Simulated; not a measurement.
# B2Ru: what a guessed cell relaxes into, part 2 of 3

The task: take a trial cell of B2Ru to zero force and stress.

DFT PBE, scalar-relativistic, plane waves, PAW.

### 3 A loose first relaxation

input.yaml

```yaml
crystal:
  lattice:
    - [3.29301646, 0.0, 0.0]
    - [0.0, 3.29301646, 0.0]
    - [0.0, 0.0, 5.64298414]
  atoms:
    - { symbol: B, position: [0.0, 0.5, 0.59673394] }
    - { symbol: B, position: [0.5, 0.0, 0.40326606] }
    - { symbol: B, position: [0.0, 0.0, 0.0] }
    - { symbol: B, position: [0.5, 0.5, 0.5] }
    - { symbol: Ru, position: [0.0, 0.5, 0.08526465] }
    - { symbol: Ru, position: [0.5, 0.0, 0.91473535] }
basis:
  ecutwfc: 420
kpoints:
  mp_grid: { grid: [6, 6, 4] }
hamiltonian:
  xc: pbe
scf:
  occupations: { method: gaussian, width: 0.1 }
  lower_state_search: "off"
output:
  forces: true
  stress: true
  eigenvalues: true
relax:
  adjacent_minimum: "off"
  f_tol: 0.04
  max_steps: 70
  cell: { stress_tol: 0.4 }
```

Run with:

```
> dft run input.yaml --threads 1 --pin off --max-ram 2560MiB --backend cpu --events-out ev --progress --plain --runs-dir out
```

Output:

```text
Warning: RAYON_NUM_THREADS=1 ignored (pool sized by the plan → 1); use --threads N
Engine: dft, x86_64-unknown-linux-gnu
Pseudopotentials: kind: paw
Pseudopotential: B, paw, valence charge 3, recommended cutoff 420 eV (normal), B.paw
Pseudopotential: Ru, paw, valence charge 16, recommended cutoff 420 eV (normal), Ru.paw
Functional definition: PBE
  parameter kappa = 0.804
  parameter beta = 0.06672455060314922
  exchange = pbe_x(kappa = kappa, mu = beta*pi^2/3)
  correlation = pbe_c(beta = beta)
Crystal: 6 atoms, lattice volume = 61.192 Å³
Basis set: ecut = 420 eV, 1203 PW (Γ), exchange–correlation on 48×48×80 points (8 copies of the dense FFT grid, shifted against one another)
Bands: 28, of which v1, the nominal top of the filled ones, is band 22 counted from 1 (21 counted from 0)
Symmetry: 8 space group operations
Space group: P-4m2 (ITA 115), of the structure as read, at distance tolerance 3.9e-5 Å
k-points: 30 of 144 (time reversal used)
Non-local potential: B, projectors of the file, l = 0: 2, l = 1: 2, l = 2: 1
Non-local potential: Ru, projectors of the file, l = 0: 3, l = 1: 2, l = 2: 2, l = 3: 1
PAW form: soft (Blöchl's): semilocal exchange-correlation on the pseudo side does not see the compensation charge
PAW one-centre angular grid: B, 110 points (default); XC on 64 Gauss nodes
PAW one-centre angular grid: Ru, 590 points (default); XC on 64 Gauss nodes
Initial density: superposition of atomic densities (neutral atoms: chi_scale 0, normalization atom), corrected by the library's trained network
Initial wavefunctions: pseudopotential atomic-orbital guess
Functional: x = pbe(κ = 0.804, μ = 0.2195149727645171), c = pbe(β = 0.06672455060314922)
SCF iter   1: F=—  HF=-12370.512196 eV  |F-HF|=—  |Δ(HF+E_count)|=         —  Δρ=1.43e-2  dr2=1.27e-1  ethr=1.77e-3  ⟨swp⟩=5.8  Hψ=3527  notcnv=0
preconditioner: auto → Kerker (q_TF=auto, 2.582 Å⁻¹)  [metal: Δε(μ)=0.021 eV  Ē_g=7.230 eV  σ=0.100 eV  W_gap=0.12  n_scr=16 (ndim 8)  ℏωp=25.1 eV  f_vac=0.000  D(μ)=2.27/eV (n_scr^D=16)]
SCF iter   2: F=—  HF=-12370.501157 eV  |F-HF|=—  |Δ(HF+E_count)|=   1.10e-2  Δρ=6.51e-3  dr2=3.03e-2  ethr=2.89e-4  ⟨swp⟩=1.0  Hψ=1080  notcnv=0
SCF iter   3: F=—  HF=-12370.494633 eV  |F-HF|=—  |Δ(HF+E_count)|=   6.52e-3  Δρ=1.21e-3  dr2=1.18e-3  ethr=6.89e-5  ⟨swp⟩=1.9  Hψ=1164  notcnv=0
SCF iter   4: F=—  HF=-12370.494536 eV  |F-HF|=—  |Δ(HF+E_count)|=   9.72e-5  Δρ=2.30e-4  dr2=5.22e-5  ethr=2.68e-6  ⟨swp⟩=2.3  Hψ=1351  notcnv=0
SCF iter   5: F=—  HF=-12370.494538 eV  |F-HF|=—  |Δ(HF+E_count)|=   1.53e-6  Δρ=5.96e-5  dr2=2.36e-6  ethr=1.19e-7  ⟨swp⟩=2.6  Hψ=1389  notcnv=0
SCF iter   6: F=-12370.494538 eV  HF=-12370.494538 eV  |F-HF|=1.11e-8  |Δ(HF+E_count)|=   2.21e-9  Δρ=1.26e-5  dr2=8.14e-8  ethr=2.27e-10  ⟨swp⟩=6.8  Hψ=4182  notcnv=0
SCF 1 converged in 6 iterations: F = -12370.494538 eV  dr2 = 8.14e-8
relax step   1: F+E_penalty+E_count = -12370.49453769 eV  Δ(F+E_penalty+E_count) = +0.000e0 eV  max|allowed force component| = 8.003e0 eV/Å  Δτ_max = 0.0000 Å  P = +50.186 GPa  Ω = 61.192 Å³  (6 SCF iters, dr2 threshold 1.00e-7 eV, accepted)
Crystal: 6 atoms, lattice volume = 62.607 Å³
Basis set: ecut = 420 eV, 1221 PW (Γ), exchange–correlation on 48×48×80 points (8 copies of the dense FFT grid, shifted against one another)
Initial density: handed on by an earlier stage of this run
Initial wavefunctions: those handed on with the density
iter 1 solved again at ethr=7.93e-4 eV; its pass at ethr=3.10e-3 eV (dr2=3.49e-1 eV) is discarded
SCF iter   1: F=—  HF=-12373.887388 eV  |F-HF|=—  |Δ(HF+E_count)|=         —  Δρ=2.75e-2  dr2=3.50e-1  ethr=7.93e-4  ⟨swp⟩=1.0  Hψ=4920  notcnv=0
preconditioner: auto → Kerker (q_TF=auto, 2.573 Å⁻¹)  [metal: Δε(μ)=0.040 eV  Ē_g=6.865 eV  σ=0.100 eV  W_gap=0.22  n_scr=16 (ndim 8)  ℏωp=24.8 eV  f_vac=0.000  D(μ)=3.96/eV (n_scr^D=36)]
SCF iter   2: F=—  HF=-12373.823936 eV  |F-HF|=—  |Δ(HF+E_count)|=   6.35e-2  Δρ=1.48e-2  dr2=1.01e-1  ethr=7.93e-4  ⟨swp⟩=2.0  Hψ=1173  notcnv=0
SCF iter   3: F=—  HF=-12373.798534 eV  |F-HF|=—  |Δ(HF+E_count)|=   2.54e-2  Δρ=1.77e-3  dr2=1.84e-3  ethr=2.30e-4  ⟨swp⟩=2.0  Hψ=1405  notcnv=0
SCF iter   4: F=—  HF=-12373.798351 eV  |F-HF|=—  |Δ(HF+E_count)|=   1.84e-4  Δρ=4.53e-4  dr2=1.63e-4  ethr=4.17e-6  ⟨swp⟩=2.6  Hψ=1545  notcnv=0
SCF iter   5: F=—  HF=-12373.798399 eV  |F-HF|=—  |Δ(HF+E_count)|=   4.83e-5  Δρ=1.30e-4  dr2=1.46e-5  ethr=3.70e-7  ⟨swp⟩=2.3  Hψ=1310  notcnv=0
SCF iter   6: F=—  HF=-12373.798399 eV  |F-HF|=—  |Δ(HF+E_count)|=   9.57e-8  Δρ=3.05e-5  dr2=6.99e-7  ethr=3.33e-8  ⟨swp⟩=2.0  Hψ=1157  notcnv=0
SCF iter   7: F=-12373.798399 eV  HF=-12373.798399 eV  |F-HF|=3.10e-9  |Δ(HF+E_count)|=   1.60e-8  Δρ=9.82e-6  dr2=4.93e-8  ethr=1.36e-9  ⟨swp⟩=5.4  Hψ=3360  notcnv=0
SCF 2 converged in 7 iterations: F = -12373.798399 eV  dr2 = 4.93e-8
relax step   2: F+E_penalty+E_count = -12373.79839889 eV  Δ(F+E_penalty+E_count) = -3.304e0 eV  max|allowed force component| = 5.703e0 eV/Å  Δτ_max = 0.1518 Å  P = +15.472 GPa  Ω = 62.607 Å³  energy of the carried Pulay correction = -1.745e-3 eV  (7 SCF iters, dr2 threshold 6.00e-7 eV, accepted)
Crystal: 6 atoms, lattice volume = 61.208 Å³
iter 1 solved again at ethr=5.53e-4 eV; its pass at ethr=3.10e-3 eV (dr2=2.43e-1 eV) is discarded
SCF iter   1: F=—  HF=-12376.158378 eV  |F-HF|=—  |Δ(HF+E_count)|=         —  Δρ=2.81e-2  dr2=2.42e-1  ethr=5.53e-4  ⟨swp⟩=1.0  Hψ=4947  notcnv=0
preconditioner: auto → Kerker (q_TF=auto, 2.582 Å⁻¹)  [metal: Δε(μ)=0.019 eV  Ē_g=7.042 eV  σ=0.100 eV  W_gap=0.10  n_scr=20 (ndim 8)  ℏωp=25.1 eV  f_vac=0.000  D(μ)=3.43/eV (n_scr^D=36)]
SCF iter   2: F=—  HF=-12376.132593 eV  |F-HF|=—  |Δ(HF+E_count)|=   2.58e-2  Δρ=1.54e-2  dr2=7.70e-2  ethr=5.50e-4  ⟨swp⟩=1.2  Hψ=847  notcnv=0
SCF iter   3: F=—  HF=-12376.120884 eV  |F-HF|=—  |Δ(HF+E_count)|=   1.17e-2  Δρ=1.55e-3  dr2=1.82e-3  ethr=1.75e-4  ⟨swp⟩=2.4  Hψ=1250  notcnv=0
SCF iter   4: F=—  HF=-12376.120600 eV  |F-HF|=—  |Δ(HF+E_count)|=   2.84e-4  Δρ=3.90e-4  dr2=1.10e-4  ethr=4.14e-6  ⟨swp⟩=2.2  Hψ=1172  notcnv=0
SCF iter   5: F=—  HF=-12376.120645 eV  |F-HF|=—  |Δ(HF+E_count)|=   4.43e-5  Δρ=9.00e-5  dr2=7.65e-6  ethr=2.49e-7  ⟨swp⟩=2.0  Hψ=1170  notcnv=0
SCF iter   6: F=—  HF=-12376.120643 eV  |F-HF|=—  |Δ(HF+E_count)|=   1.26e-6  Δρ=2.60e-5  dr2=6.06e-7  ethr=1.36e-9  ⟨swp⟩=6.7  Hψ=3874  notcnv=0
SCF iter   7: F=-12376.120643 eV  HF=-12376.120643 eV  |F-HF|=5.11e-9  |Δ(HF+E_count)|=   1.73e-8  Δρ=6.58e-6  dr2=3.95e-8  ethr=1.36e-9  ⟨swp⟩=4.0  Hψ=2463  notcnv=0
SCF 3 converged in 7 iterations: F = -12376.120643 eV  dr2 = 3.95e-8
relax step   3: F+E_penalty+E_count = -12376.12064344 eV  Δ(F+E_penalty+E_count) = -2.322e0 eV  max|allowed force component| = 4.960e0 eV/Å  Δτ_max = 0.1926 Å  P = -0.181 GPa  Ω = 61.208 Å³  energy of the carried Pulay correction = -1.997e-5 eV  (7 SCF iters, dr2 threshold 6.00e-7 eV, accepted)
[... from here on, the SCF cycles and remarks between the steps are left out ...]
relax step   4: F+E_penalty+E_count = -12377.78736710 eV  Δ(F+E_penalty+E_count) = -1.667e0 eV  max|allowed force component| = 3.296e0 eV/Å  Δτ_max = 0.1953 Å  P = -4.206 GPa  Ω = 59.321 Å³  energy of the carried Pulay correction = +2.372e-3 eV  (6 SCF iters, dr2 threshold 6.00e-7 eV, accepted)
relax step   5: F+E_penalty+E_count = -12379.04652512 eV  Δ(F+E_penalty+E_count) = -1.259e0 eV  max|allowed force component| = 1.150e0 eV/Å  Δτ_max = 0.2000 Å  P = -0.030 GPa  Ω = 56.511 Å³  energy of the carried Pulay correction = +6.076e-3 eV  (7 SCF iters, dr2 threshold 6.00e-7 eV, accepted)
relax step   6: F+E_penalty+E_count = -12379.24297582 eV  Δ(F+E_penalty+E_count) = -1.965e-1 eV  max|allowed force component| = 6.360e-1 eV/Å  Δτ_max = 0.1949 Å  P = +5.894 GPa  Ω = 54.921 Å³  energy of the carried Pulay correction = +8.251e-3 eV  (6 SCF iters, dr2 threshold 6.00e-7 eV, accepted)
relax step   7: F+E_penalty+E_count = -12379.31123485 eV  Δ(F+E_penalty+E_count) = -6.826e-2 eV  max|allowed force component| = 1.024e-1 eV/Å  Δτ_max = 0.0695 Å  P = +0.366 GPa  Ω = 56.087 Å³  energy of the carried Pulay correction = +6.649e-3 eV  (6 SCF iters, dr2 threshold 6.00e-7 eV, accepted)
relax step   8: F+E_penalty+E_count = -12379.31744219 eV  Δ(F+E_penalty+E_count) = -6.207e-3 eV  max|allowed force component| = 8.757e-2 eV/Å  Δτ_max = 0.0182 Å  P = +0.460 GPa  Ω = 56.162 Å³  energy of the carried Pulay correction = +6.547e-3 eV  (6 SCF iters, dr2 threshold 6.00e-7 eV, accepted)
relax step   9: F+E_penalty+E_count = -12379.32341645 eV  Δ(F+E_penalty+E_count) = -5.974e-3 eV  max|allowed force component| = 4.673e-2 eV/Å  Δτ_max = 0.0237 Å  P = -0.535 GPa  Ω = 56.467 Å³  energy of the carried Pulay correction = +6.134e-3 eV  (6 SCF iters, dr2 threshold 6.00e-7 eV, accepted)
relax step  10: F+E_penalty+E_count = -12379.35287043 eV  Δ(F+E_penalty+E_count) = -2.945e-2 eV  max|allowed force component| = 3.145e-1 eV/Å  Δτ_max = 0.1208 Å  P = -2.444 GPa  Ω = 57.463 Å³  energy of the carried Pulay correction = +4.800e-3 eV  (6 SCF iters, dr2 threshold 6.00e-7 eV, accepted)
relax step  11: F+E_penalty+E_count = -12379.37216960 eV  Δ(F+E_penalty+E_count) = -1.930e-2 eV  max|allowed force component| = 5.735e-1 eV/Å  Δτ_max = 0.0729 Å  P = -3.320 GPa  Ω = 58.171 Å³  energy of the carried Pulay correction = +3.866e-3 eV  (6 SCF iters, dr2 threshold 6.00e-7 eV, accepted)
relax step  12: F+E_penalty+E_count = -12379.45927543 eV  Δ(F+E_penalty+E_count) = -8.711e-2 eV  max|allowed force component| = 4.905e-1 eV/Å  Δτ_max = 0.0520 Å  P = -2.938 GPa  Ω = 58.310 Å³  energy of the carried Pulay correction = +3.684e-3 eV  (6 SCF iters, dr2 threshold 6.00e-7 eV, accepted)
relax step  13: F+E_penalty+E_count = -12379.64362599 eV  Δ(F+E_penalty+E_count) = -1.844e-1 eV  max|allowed force component| = 5.264e-1 eV/Å  Δτ_max = 0.0027 Å  P = +2.280 GPa  Ω = 57.089 Å³  energy of the carried Pulay correction = +5.299e-3 eV  (7 SCF iters, dr2 threshold 6.00e-7 eV, accepted)
relax step  14: F+E_penalty+E_count = -12379.88515421 eV  Δ(F+E_penalty+E_count) = -2.415e-1 eV  max|allowed force component| = 1.917e-1 eV/Å  Δτ_max = 0.0298 Å  P = +2.430 GPa  Ω = 56.985 Å³  energy of the carried Pulay correction = +5.438e-3 eV  (6 SCF iters, dr2 threshold 6.00e-7 eV, accepted)
relax step  15: F+E_penalty+E_count = -12379.95952393 eV  Δ(F+E_penalty+E_count) = -7.437e-2 eV  max|allowed force component| = 4.914e-1 eV/Å  Δτ_max = 0.0179 Å  P = +3.023 GPa  Ω = 56.930 Å³  energy of the carried Pulay correction = +5.512e-3 eV  (6 SCF iters, dr2 threshold 6.00e-7 eV, accepted)
relax step  16: F+E_penalty+E_count = -12379.46034665 eV  Δ(F+E_penalty+E_count) = +4.992e-1 eV  max|allowed force component| = 1.464e0 eV/Å  Δτ_max = 0.1119 Å  P = -18.963 GPa  Ω = 61.464 Å³  energy of the carried Pulay correction = -3.381e-4 eV  (8 SCF iters, dr2 threshold 6.00e-7 eV, rejected (line search))
relax step  17: F+E_penalty+E_count = -12379.97288094 eV  Δ(F+E_penalty+E_count) = -1.336e-2 eV  max|allowed force component| = 2.664e-1 eV/Å  Δτ_max = 0.0286 Å  P = -0.806 GPa  Ω = 57.501 Å³  energy of the carried Pulay correction = +4.751e-3 eV  (9 SCF iters, accepted)
relax step  18: F+E_penalty+E_count = -12379.97652491 eV  Δ(F+E_penalty+E_count) = -3.644e-3 eV  max|allowed force component| = 5.198e-2 eV/Å  Δτ_max = 0.0128 Å  P = -0.089 GPa  Ω = 57.433 Å³  energy of the carried Pulay correction = +4.840e-3 eV  (6 SCF iters, dr2 threshold 6.00e-7 eV, accepted)
relax step  19: F+E_penalty+E_count = -12379.97672011 eV  Δ(F+E_penalty+E_count) = -1.952e-4 eV  max|allowed force component| = 1.366e-3 eV/Å  Δτ_max = 0.0020 Å  P = -0.031 GPa  Ω = 57.408 Å³  energy of the carried Pulay correction = +4.874e-3 eV  (6 SCF iters, dr2 threshold 1.69e-7 eV, accepted)
relax step  20: F+E_penalty+E_count = -12380.06383621 eV  Δ(F+E_penalty+E_count) = -8.712e-2 eV  max|allowed force component| = 1.132e-2 eV/Å  Δτ_max = 0.0000 Å  P = +1.817 GPa  Ω = 57.408 Å³  stress off target by 5.32e0 GPa  SCF on the basis re-selected at this cell (its energy is not comparable with the rows above)  (6 SCF iters)
relax step  21: F+E_penalty+E_count = -12380.07987363 eV  Δ(F+E_penalty+E_count) = -1.604e-2 eV  max|allowed force component| = 9.364e-3 eV/Å  Δτ_max = 0.0014 Å  P = +0.965 GPa  Ω = 57.658 Å³  energy of the carried Pulay correction = -2.312e-4 eV  (6 SCF iters, dr2 threshold 6.00e-7 eV, accepted)
relax step  22: F+E_penalty+E_count = -12380.08127206 eV  Δ(F+E_penalty+E_count) = -1.398e-3 eV  max|allowed force component| = 4.264e-3 eV/Å  Δτ_max = 0.0021 Å  P = -0.059 GPa  Ω = 57.913 Å³  energy of the carried Pulay correction = -5.174e-4 eV  (6 SCF iters, dr2 threshold 6.00e-7 eV, accepted)
iter 1 solved again at ethr=8.00e-8 eV; its pass at ethr=3.10e-3 eV (dr2=3.52e-5 eV) is discarded
SCF iter   1: F=—  HF=-12380.081904 eV  |F-HF|=—  |Δ(HF+E_count)|=         —  Δρ=7.25e-5  dr2=2.73e-7  ethr=8.00e-8  ⟨swp⟩=3.5  Hψ=6049  notcnv=0
preconditioner: auto → Kerker (q_TF=auto, 2.606 Å⁻¹)  [metal: Δε(μ)=0.123 eV  Ē_g=7.605 eV  σ=0.100 eV  W_gap=0.47  n_scr=16 (ndim 8)  ℏωp=25.8 eV  f_vac=0.000  D(μ)=1.60/eV (n_scr^D=8)]
SCF iter   2: F=—  HF=-12380.081973 eV  |F-HF|=—  |Δ(HF+E_count)|=   6.91e-5  Δρ=3.76e-5  dr2=7.09e-8  ethr=6.22e-10  ⟨swp⟩=2.3  Hψ=1328  notcnv=0
iter 3 did not close the SCF: its close was put off for the readings that it lacked (scf_convergence_deferred on its scf_iter line)
SCF iter   3: F=-12380.081974 eV  HF=-12380.081974 eV  |F-HF|=1.42e-10  |Δ(HF+E_count)|=   1.16e-6  Δρ=2.32e-6  dr2=2.04e-9  ethr=1.61e-10  ⟨swp⟩=2.1  Hψ=1255  notcnv=0
iter 4 did not close the SCF: its close was put off for the readings that it lacked (scf_convergence_deferred on its scf_iter line)
SCF iter   4: F=-12380.081974 eV  HF=-12380.081974 eV  |F-HF|=2.04e-10  |Δ(HF+E_count)|=   1.29e-9  Δρ=4.07e-7  dr2=2.93e-10  ethr=4.63e-12  ⟨swp⟩=2.1  Hψ=1347  notcnv=0
iter 5 did not close the SCF: its close was put off for the readings that it lacked (scf_convergence_deferred on its scf_iter line)
SCF iter   5: F=-12380.081974 eV  HF=-12380.081974 eV  |F-HF|=2.00e-11  |Δ(HF+E_count)|=  1.09e-11  Δρ=1.33e-7  dr2=3.45e-11  ethr=1.00e-12  ⟨swp⟩=1.0  Hψ=840  notcnv=0
SCF iter   6: F=-12380.081974 eV  HF=-12380.081974 eV  |F-HF|=3.64e-12  |Δ(HF+E_count)|=  3.64e-12  Δρ=4.66e-8  dr2=1.29e-12  ethr=1.00e-12  ⟨swp⟩=2.0  Hψ=2157  notcnv=0
SCF 23 converged in 6 iterations: F = -12380.081974 eV  dr2 = 1.29e-12
relax step  23: F+E_penalty+E_count = -12380.08197396 eV  Δ(F+E_penalty+E_count) = -7.019e-4 eV  max|allowed force component| = 4.201e-3 eV/Å  Δτ_max = 0.0000 Å  P = -0.050 GPa  Ω = 57.913 Å³  stress off target by 2.56e-1 GPa  SCF on the basis re-selected at this cell (its energy is not comparable with the rows above)  (6 SCF iters)
basis re-selected at this cell: Δ(F+E_penalty+E_count) = -7.019e-4 eV, ΔP = +0.008 GPa vs the last step (what re-selecting the basis moved, of the pressure what is left beyond the Pulay correction that the steps carried, after the strain that the cell walked since its last selection, with what the two solves' SCF thresholds leave and, on support functions, any second-order correction that the steps lacked; it is no measure of the basis error at this ecutwfc). This SCF's stress stands 2.56e-1 GPa from its target on what of the cell is left free (relax.cell.stress_tol is 4.00e-1 GPa) and its largest allowed force component is 4.20e-3 eV/Å (relax.f_tol is 4.00e-2 eV/Å): within both
SCF converged after 6 iterations
Free energy (F): -12380.081974 eV
Harris-Foulkes:  -12380.081974 eV  (|F-HF|=3.64e-12)
Internal energy: -12380.073993 eV  (E = F + TS)
E sigma→0 (E₀):  -12380.077984 eV
Entropy (-TS):   -0.007980 eV (-1.330 meV/atom)
Fermi energy:    15.903815 eV
--- Per-component energies (eV) ---
  E_band       = -252.811198
  E_kinetic    = 1218.782161
  E_local      = -3673.891513  (includes V_loc(G=0)·N_el)
  E_nonlocal   = 733.125413
  E_hartree    = 1276.551895
  E_xc         = -508.981101
  E_vxc        = -630.345592  (∫ρ·V_xc dr)
  E_paw        = -7235.616643  (= ΣΔE_a)
  E_vpaw       = -453.585070  (= ΣTr[D̂ρ^β])
  E_aug_tail   = -0.000392  (compensation charges beyond the density's cutoff)
  E_ewald      = -4190.043813
  E_smearing   = -0.007980  (= −TS)
  E_closure    = 0.000000  (closes the sum)
  Σ components = -12380.081974   (vs F -12380.081974, Δ=0.00e0)
--- Forces (eV/Å), atoms counted from 1 ---
  atom   1  B      0.00000000    -0.00000000     0.00320092
  atom   2  B      0.00000000    -0.00000000    -0.00320092
  atom   3  B      0.00000000    -0.00000000     0.00000000
  atom   4  B      0.00000000    -0.00000000     0.00000000
  atom   5  Ru    -0.00000000     0.00000000     0.00420060
  atom   6  Ru    -0.00000000     0.00000000    -0.00420060
  max |Σ_I F_I| component: 3.92e-16 eV/Å
--- Stress (GPa, compression-positive) ---
        0.052597      -0.000000      -0.000000
       -0.000000       0.052597      -0.000000
       -0.000000      -0.000000      -0.256106
  P = ⅓ Tr σ = -0.0503 GPa (-0.503 kbar)
--- Band table (eV; the first three rows and the last of 30) ---
  k-point 0: bands = ["-57.3729", "-57.3723", "-27.3749", "-27.3749", "-27.2924", "-27.2924", "-27.2792", "-27.2603", "2.0332", "5.5206", "7.0020", "9.6451", "10.2962", "11.0317", "11.6551", "11.6551", "12.6888", "13.7522", "13.7522", "14.7483", "14.9347", "14.9768", "16.1408", "16.1408", "19.8079", "19.8079", "20.1308", "20.1428"]
  k-point 1: bands = ["-57.3728", "-57.3724", "-27.3749", "-27.3749", "-27.2924", "-27.2924", "-27.2765", "-27.2631", "2.0714", "5.2319", "7.4888", "9.1779", "10.5284", "10.9845", "11.7084", "11.7084", "12.7839", "13.5438", "13.5438", "14.8606", "14.9406", "14.9709", "16.5108", "16.5108", "19.2850", "19.3991", "19.3991", "20.6221"]
  k-point 2: bands = ["-57.3726", "-57.3726", "-27.3749", "-27.3749", "-27.2924", "-27.2924", "-27.2698", "-27.2697", "2.1119", "5.0114", "8.3394", "8.3657", "10.6951", "10.9158", "11.7691", "11.7691", "12.8814", "13.3549", "13.3549", "14.9517", "14.9597", "14.9805", "16.9305", "16.9305", "18.8362", "18.9512", "18.9512", "20.6978"]
  k-point 29: bands = ["-57.3188", "-57.3188", "-27.6534", "-27.6532", "-27.5707", "-27.5705", "-27.1992", "-27.1992", "6.4458", "6.8252", "6.8252", "8.7693", "9.9238", "9.9361", "10.2430", "10.2430", "13.2953", "13.7484", "14.3880", "14.3880", "15.1435", "15.7281", "16.4466", "16.4466", "17.6239", "17.6239", "21.5866", "22.0283"]
--- Relaxed structure (21 steps of the walk, 20 accepted, 2 SCFs on fresh bases) ---
  F+E_penalty+E_count = -12380.08197396 eV   max|allowed force component| = 4.201e-3 eV/Å   (the final SCF, on the basis selected at the relaxed cell)
  cell:  # Å, volume = 57.9130 Å³
    - [2.8727659660677887, 3.741896752478934e-33, -5.725422029766595e-17]
    - [-1.569182509104069e-33, 2.8727659660677887, -1.1265925706388187e-33]
    - [-9.8112068679971e-17, -1.9305533651528375e-33, 7.017392974232745]
  atoms:
    - { symbol: B, position: [-2.424873437790167e-18, 0.5, 0.6477167665525996] }
    - { symbol: B, position: [0.5, -1.0405506322276194e-33, 0.35228323344740065] }
    - { symbol: B, position: [-1.8456980066725968e-32, -3.0948461426910427e-34, 2.164695872540593e-18] }
    - { symbol: B, position: [0.5, 0.5, 0.5] }
    - { symbol: Ru, position: [-7.579524474316542e-18, 0.5, 0.24462372235530463] }
    - { symbol: Ru, position: [0.5, 9.991235578766364e-35, 0.7553762776446955] }
```

Wall time 4.2 min (1 thread of Intel Xeon at 2.50GHz (Skylake/Cascade Lake), shared host); peak memory 0.4 GiB.

Relaxation path:

| step | E - E(step 1) (eV/cell) | largest force component (eV/Å) | pressure (GPa) | volume (Å³) |
| --- | --- | --- | --- | --- |
| 1 | 0.0000 | 8.0028 | 50.19 | 61.19 |
| 2 | -3.3039 | 5.7033 | 15.47 | 62.61 |
| 3 | -5.6261 | 4.9604 | -0.18 | 61.21 |
| 4 | -7.2928 | 3.2959 | -4.21 | 59.32 |
| 5 | -8.5520 | 1.1495 | -0.03 | 56.51 |
| 6 | -8.7484 | 0.6360 | 5.89 | 54.92 |
| 7 | -8.8167 | 0.1024 | 0.37 | 56.09 |
| 8 | -8.8229 | 0.0876 | 0.46 | 56.16 |
| 9 | -8.8289 | 0.0467 | -0.54 | 56.47 |
| 10 | -8.8583 | 0.3145 | -2.44 | 57.46 |
| 11 | -8.8776 | 0.5735 | -3.32 | 58.17 |
| 12 | -8.9647 | 0.4905 | -2.94 | 58.31 |
| 13 | -9.1491 | 0.5264 | 2.28 | 57.09 |
| 14 | -9.3906 | 0.1917 | 2.43 | 56.99 |
| 15 | -9.4650 | 0.4914 | 3.02 | 56.93 |
| 16 | -8.9658 | 1.4640 | -18.96 | 61.46 |
| 17 | -9.4783 | 0.2664 | -0.81 | 57.50 |
| 18 | -9.4820 | 0.0520 | -0.09 | 57.43 |
| 19 | -9.4822 | 0.0014 | -0.03 | 57.41 |
| 20 | -9.5693 | 0.0113 | 1.82 | 57.41 |
| 21 | -9.5853 | 0.0094 | 0.97 | 57.66 |
| 22 | -9.5867 | 0.0043 | -0.06 | 57.91 |
| 23 | -9.5874 | 0.0042 | -0.05 | 57.91 |

Step 1 is the start. Steps 20, 23 each repeat the geometry before them on a plane-wave basis chosen anew, so the energy can jump there without any move. Step 16 was tried and not accepted.

|  | before | after | change |
| --- | --- | --- | --- |
| a (Å) | 3.293 | 2.873 | -12.8 % |
| b (Å) | 3.293 | 2.873 | -12.8 % |
| c (Å) | 5.643 | 7.017 | +24.4 % |
| volume (Å³/atom) | 10.20 | 9.65 | -5.4 % |
| shortest distance (Å) | 1.715 | 1.771 | +3.3 % |
| space group (0.01 Å) | P-4m2 | P-4m2 | same |

Forces and stress were held to the start's 8 operations: a distortion of lower symmetry was not tested.

(Part 2 of 3 ends here.)
